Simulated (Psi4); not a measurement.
**PBE/6-31G(d) (spherical functions) run of GaBH3ClO (SMILES O[B](Cl)[GaH2])**

What is the energy change on altering one bond length of GaBH3ClO at PBE/6-31G* (spherical functions)? 

The calculation is run with Psi4 1.11.

## Step 1: Starting point

The species is GaBH3ClO (7 atoms), meant as a singlet with charge 0. As SMILES, `O[B](Cl)[GaH2]`. Geometry: relaxed at PBE0-D4/def2-TZVP. This is one conformer, not always the lowest.

Bond lengths: O1–B2 1.344 Å, B2–Cl3 1.789 Å, B2–Ga4 2.095 Å, O1–H5 0.965 Å, Ga4–H6 1.572 Å, Ga4–H7 1.572 Å. Angles: O1–B2–Cl3 118.4°, O1–B2–Ga4 123.4°, Cl3–B2–Ga4 118.3°, B2–O1–H5 114.1°, B2–Ga4–H6 121.3°, B2–Ga4–H7 121.3°, H6–Ga4–H7 117.4°.

## Step 2: Energy and forces at PBE/6-31G(d) (spherical functions)

calc.in

```
memory 2200 mb

molecule mol {
  0 1
  O     -0.845500    -1.229100     0.927100
  B     -0.031900    -0.664900     0.017900
  Cl     0.899000    -1.736200    -1.070500
  Ga     0.202400     1.406200    -0.190800
  H     -0.850900    -2.194300     0.905900
  H     -0.691300     2.232500    -1.186100
  H      1.318000     2.185900     0.596500
  symmetry c1
}

set globals {
  reference rks
  puream true
  e_convergence 1e-09
  d_convergence 1e-08
  scf_type pk
  dft_radial_points 99
  dft_spherical_points 590
}

result, w = gradient('pbe/6-31G*', return_wfn=True)
print_variables()
```

Started as:

```console
psi4 -i calc.in -o calc.out -n 1
```

calc.out:

```text
[...]
  Running in c1 symmetry.
[...]
  Nuclear repulsion =  275.852652829301860
[...]
  Multiplicity = 1
[...]
  Nalpha       = 32
  Nbeta        = 32
[...]
    Number of basis functions: 84
[...]
   @RKS iter   1: -2483.77608522621767   -1.03227e+00   3.73551e-02 ADIIS/DIIS
[...]
   @RKS iter  14: -2486.08427049955935   -2.27374e-12   3.55322e-09 DIIS
[...]
    Orbital Energies [Eh]
    ---------------------
    Doubly Occupied:
       1A   -370.930840     2A   -100.660025     3A    -45.361824
       4A    -40.209979     5A    -40.205878     6A    -40.205670
       7A    -18.813277     8A     -9.176457     9A     -6.998171
      10A     -6.992566    11A     -6.991337    12A     -6.574268
      13A     -5.289806    14A     -3.622273    15A     -3.610173
      16A     -3.609154    17A     -0.970203    18A     -0.762032
      19A     -0.735631    20A     -0.730422    21A     -0.729886
      22A     -0.725726    23A     -0.723918    24A     -0.535399
      25A     -0.428460    26A     -0.406931    27A     -0.351957
      28A     -0.351060    29A     -0.292346    30A     -0.290039
      31A     -0.264047    32A     -0.235285
[...]
  @RKS Final Energy: -2486.08427049955935
   => Energetics <=
    Nuclear Repulsion Energy =            275.8526528293018600
    One-Electron Energy =               -4006.4521462188845362
    Two-Electron Energy =                1360.9392019311244439
    DFT Exchange-Correlation Energy =    -116.4239790411009068
    Empirical Dispersion Energy =           0.0000000000000000
    VV10 Nonlocal Energy =                  0.0000000000000000
    Total Energy =                      -2486.0842704995593522
[...]
 Multipole Moments:
 ------------------------------------------------------------------------------------
     Multipole            Electronic (a.u.)      Nuclear  (a.u.)        Total (a.u.)
 ------------------------------------------------------------------------------------
 L = 1.  Multiply by 2.5417464519 to convert [e a0] to [Debye]
 Dipole X            :          0.7419828           -1.0240106           -0.2820278
 Dipole Y            :          3.8811124           -4.4198564           -0.5387440
 Dipole Z            :         -0.7345654            1.0399872            0.3054219
 Magnitude           :                                                    0.6804905
[...]
  -Total Gradient:
     Atom            X                  Y                   Z
    ------   -----------------  -----------------  -----------------
       1        0.007815533937    -0.014039522478    -0.009275265801
       2       -0.003135302021    -0.005844376561     0.003394477243
       3       -0.004451003252     0.003573749207     0.005152397280
       4        0.001167047746     0.005409503586    -0.001196675180
       5       -0.000504962823     0.016145518761     0.001030556018
       6        0.002315330637    -0.002696459069     0.002886765442
       7       -0.003201837004    -0.002548624714    -0.001997551046
[...]
```

It took 17 s on 1 thread of Intel Xeon 6975P-C (Granite Rapids), shared host; peak memory 1 GiB.

## Step 3: The distorted shape: a single-point energy at PBE/6-31G(d) (spherical functions)

input.in

```
memory 2200 MB

molecule system {
  0 1
  O     -2.12550536    -1.71532519     2.36899657
  B     -0.58802419    -0.64914171     0.65085758
  Cl     1.69886379    -3.28094250    -2.02295182
  Ga    -0.14526136     3.26467007     0.25647174
  H     -2.13570988    -3.53928885     2.32893438
  H     -1.83410960     4.82615076    -1.62437267
  H      1.96291711     4.73808953     1.74425312
  units bohr
  symmetry c1
  no_reorient
  no_com
}

set {
  basis                6-31G*
  puream               true
  e_convergence        1e-09
  d_convergence        1e-08
  scf_type             pk
  dft_radial_points    99
  dft_spherical_points 590
}

e_tot, wfn = energy('pbe', return_wfn=True)
oeprop(wfn, 'QUADRUPOLE', 'LOWDIN_CHARGES', 'DIPOLE')
print_variables()
```

Started as:

```console
psi4 input.in input.out -n 1
```

input.out:

```text
[...]
  Running in c1 symmetry.
[...]
  Nuclear repulsion =  255.052151767851797
[...]
  Multiplicity = 1
[...]
  Nalpha       = 32
  Nbeta        = 32
[...]
    Number of basis functions: 84
[...]
   @RKS iter   1: -2483.76704007261787   -1.30958e+00   3.72336e-02 DIIS/ADIIS
[...]
   @RKS iter  15: -2486.04452320737528    0.00000e+00   2.29270e-09 DIIS
[...]
    Orbital Energies [Eh]
    ---------------------
    Doubly Occupied:
       1A   -370.954509     2A   -100.623737     3A    -45.385153
       4A    -40.233260     5A    -40.229223     6A    -40.229135
       7A    -18.851129     8A     -9.134905     9A     -6.958073
      10A     -6.950681    11A     -6.950405    12A     -6.619407
      13A     -5.313333    14A     -3.645504    15A     -3.633362
      16A     -3.633345    17A     -1.001611    18A     -0.758747
      19A     -0.753713    20A     -0.753284    21A     -0.749331
      22A     -0.747843    23A     -0.685353    24A     -0.567113
      25A     -0.430531    26A     -0.413640    27A     -0.371350
      28A     -0.326928    29A     -0.282332    30A     -0.261160
      31A     -0.245043    32A     -0.242174
[...]
  @RKS Final Energy: -2486.04452320737528
   => Energetics <=
    Nuclear Repulsion Energy =            255.0521517678517966
    One-Electron Energy =               -3964.5483752838617875
    Two-Electron Energy =                1339.7587632604443115
    DFT Exchange-Correlation Energy =    -116.3070629518096695
    Empirical Dispersion Energy =           0.0000000000000000
    VV10 Nonlocal Energy =                  0.0000000000000000
    Total Energy =                      -2486.0445232073752777
[...]
 Multipole Moments:
 ------------------------------------------------------------------------------------
     Multipole            Electronic (a.u.)      Nuclear  (a.u.)        Total (a.u.)
 ------------------------------------------------------------------------------------
 L = 1.  Multiply by 2.5417464519 to convert [e a0] to [Debye]
 Dipole X            :         -3.2771148            2.4265161           -0.8505987
 Dipole Y            :        -34.2317256           34.4853910            0.2536654
 Dipole Z            :          2.7585256           -1.7844817            0.9740438
 Magnitude           :                                                    1.3178110
 L = 2.  Multiply by 1.3450342976 to convert [e a0^2] to [Debye ang]
 Quadrupole XX       :       -131.1821723           99.3677806          -31.8143917
 Quadrupole XY       :         73.5573930          -70.3733079            3.1840851
[...]
```

Wall time 11 s (1 thread of Intel Xeon 6975P-C (Granite Rapids), shared host); peak memory 1 GiB.

## Step 4: Results

Level: PBE/6-31G* (spherical functions).

| quantity | value |
| --- | --- |
| first shape: total energy | -2486.08427 Eh |
| first shape: dipole moment | 1.73 D |
| first shape: HOMO energy | -6.40 eV |
| first shape: LUMO energy | -2.49 eV |
| first shape: HOMO–LUMO gap | 3.92 eV |
| first shape: largest force on an atom | 0.954 eV/Å |
| distorted shape: total energy | -2486.04452 Eh |
| distorted shape: dipole moment | 3.35 D |
| distorted shape: HOMO energy | -6.59 eV |
| distorted shape: LUMO energy | -3.14 eV |
| distorted shape: HOMO–LUMO gap | 3.45 eV |
| energy change with the B2–Cl3 bond stretched from 1.789 to 2.325 Å | 1.082 eV |

In words: With the B2–Cl3 bond stretched from 1.789 to 2.325 Å the energy rises by 1.08 eV (25 kcal/mol). The first shape isn't relaxed at this level, so the change isn't measured from a minimum. The largest force (first shape) is 0.95 eV/Å: the shape isn't a stationary point for this species at this level.
